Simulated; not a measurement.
# C6H6N2O2: geometry optimisation in Python

The task is a geometry optimisation, for C6H6N2O2. SMILES: Nc1ccc(cc1)[N+](=O)[O-].

Program: an electronic-structure code, driven from Python. Level of theory: B3LYP+D3(BJ)/def2-SVP. These are calculated values, not measurements.

### 1 Starting point

Bond lengths (14 of 16 bonds, heavy atoms first): N1–C2 1.398 Å, C2–C3 1.399 Å, C3–C4 1.398 Å, C4–C5 1.399 Å, C5–C6 1.399 Å, C2–C7 1.399 Å, C6–C7 1.399 Å, C5–N8 1.468 Å, N8–O9 1.239 Å, N8–O10 1.239 Å, N1–H11 1.016 Å, N1–H12 1.015 Å, C3–H13 1.088 Å, C4–H14 1.088 Å. Angles (14 of 24 angles, heavy atoms first): N1–C2–C3 120.1°, N1–C2–C7 120.1°, C3–C2–C7 118.9°, C2–C3–C4 120.9°, C3–C4–C5 119.4°, C4–C5–C6 120.4°, C4–C5–N8 119.8°, C6–C5–N8 119.8°, C5–C6–C7 119.4°, C2–C7–C6 120.9°, C5–N8–O9 117.7°, C5–N8–O10 117.7°, O9–N8–O10 124.5°, C2–N1–H11 114.3°.

The script holds or builds the structure itself.

### 2 The code

Input file opt_c6h6n2o2.py:

```python
"""Relax the C6H6N2O2 molecule."""

import itertools

import dft as az
from ase.data import atomic_numbers, covalent_radii
import numpy as np

BASIS_SET = "def2-SVP"
FUNCTIONAL = "b3lyp"
DISPERSION = "d3bj"

GEOMETRY = """
N     2.73470   -0.03400    0.71840
C     1.40380    0.00210    0.29330
C     0.63620    1.15570    0.48540
C    -0.72830    1.16900    0.17930
C    -1.33980   -0.00060   -0.28540
C    -0.59790   -1.17820   -0.42850
C     0.76560   -1.17300   -0.11760
N    -2.77200    0.00290   -0.60610
O    -3.27590   -1.05570   -1.00830
O    -3.39370    1.06510   -0.45920
H     3.29330   -0.76260    0.28420
H     3.20270    0.86710    0.70620
H     1.09770    2.05890    0.87810
H    -1.29410    2.08710    0.32200
H    -1.06120   -2.10380   -0.76310
H     1.32880   -2.09990   -0.19880
"""

geometry = az.Crystal.molecule()
for line in GEOMETRY.strip().splitlines():
    symbol, *xyz = line.split()
    geometry = geometry.atom(symbol, [float(v) for v in xyz])

model = (
    geometry.calculation()
    .basis(gaussian=BASIS_SET)
    .functional(FUNCTIONAL, dispersion=DISPERSION)
)
symbols = [site.symbol for site in geometry.cartesian_sites]
start = np.array([site.position_ang for site in geometry.cartesian_sites], dtype=float)
report = model.relax(force_tolerance=0.02).run(threads=1).report
end = np.array(report["positions_ang"])

print(f"E = {report['free_energy_ev']:.6f} eV = {report['free_energy_ev'] / 27.211386246:.7f} Ha")
print("converged:", report["converged"], " doubts:", report["published_state_doubts"] or "none")

# pairs closer than 1.2 times the sum of covalent radii, before or after
radius = [covalent_radii[atomic_numbers[s]] for s in symbols]
span = lambda where, i, j: np.linalg.norm(where[i] - where[j])
bonded = [(i, j) for i, j in itertools.combinations(range(len(symbols)), 2) if min(span(start, i, j), span(end, i, j)) < 1.2 * (radius[i] + radius[j])]
print("pair        before    after (A)")
for i, j in bonded:
    print(f"{symbols[i]}{i}-{symbols[j]}{j}".ljust(10), f"{span(start, i, j):8.4f} {span(end, i, j):8.4f}")
```

### 3 The calls as engine input

The engine receives this input:

```yaml
crystal:
  periodic: [false, false, false]
  atoms:
    - { symbol: "N", position_ang: [2.7347, -0.034, 0.7184] }
    - { symbol: C, position_ang: [1.4038, 0.0021, 0.2933] }
    - { symbol: C, position_ang: [0.6362, 1.1557, 0.4854] }
    - { symbol: C, position_ang: [-0.7283, 1.169, 0.1793] }
    - { symbol: C, position_ang: [-1.3398, -0.0006, -0.2854] }
    - { symbol: C, position_ang: [-0.5979, -1.1782, -0.4285] }
    - { symbol: C, position_ang: [0.7656, -1.173, -0.1176] }
    - { symbol: "N", position_ang: [-2.772, 0.0029, -0.6061] }
    - { symbol: O, position_ang: [-3.2759, -1.0557, -1.0083] }
    - { symbol: O, position_ang: [-3.3937, 1.0651, -0.4592] }
    - { symbol: H, position_ang: [3.2933, -0.7626, 0.2842] }
    - { symbol: H, position_ang: [3.2027, 0.8671, 0.7062] }
    - { symbol: H, position_ang: [1.0977, 2.0589, 0.8781] }
    - { symbol: H, position_ang: [-1.2941, 2.0871, 0.322] }
    - { symbol: H, position_ang: [-1.0612, -2.1038, -0.7631] }
    - { symbol: H, position_ang: [1.3288, -2.0999, -0.1988] }
basis:
  gaussian:
    orbitals: def2-SVP
hamiltonian:
  xc: b3lyp
  dispersion: d3bj
relax:
  f_tol: 0.02
```

### 4 The run

Launch:

```
$ python opt_c6h6n2o2.py
```

Without the output at hand: what should come out? Wanted: total energy; dipole moment; moves of the relaxation; energy gained; last largest force component.

As calculated:

| quantity | value |
| --- | --- |
| total energy | -13382.0993 eV |
| dipole moment | 7.35 D |
| moves of the relaxation | 7 |
| energy gained | 0.096 eV |
| last largest force component | 0.0052 eV/Å |

What this shows: The relaxation took 7 moves; the largest shift is 0.083 Å. Reading the output:
- The end point is the stationary point reached from this start; no frequency run checks that it is a minimum, and the basis set is modest.
- b3lyp holds the VWN-RPA fit, as in Gaussian; the form of ORCA and Turbomole is b3lyp5.

Two timed runs behind this (inputs of 16 atoms) took 84 s of wall time each, on one thread of Intel Xeon 6975P-C (Granite Rapids). The hosts were shared, so the times are rough. The program was a development build.
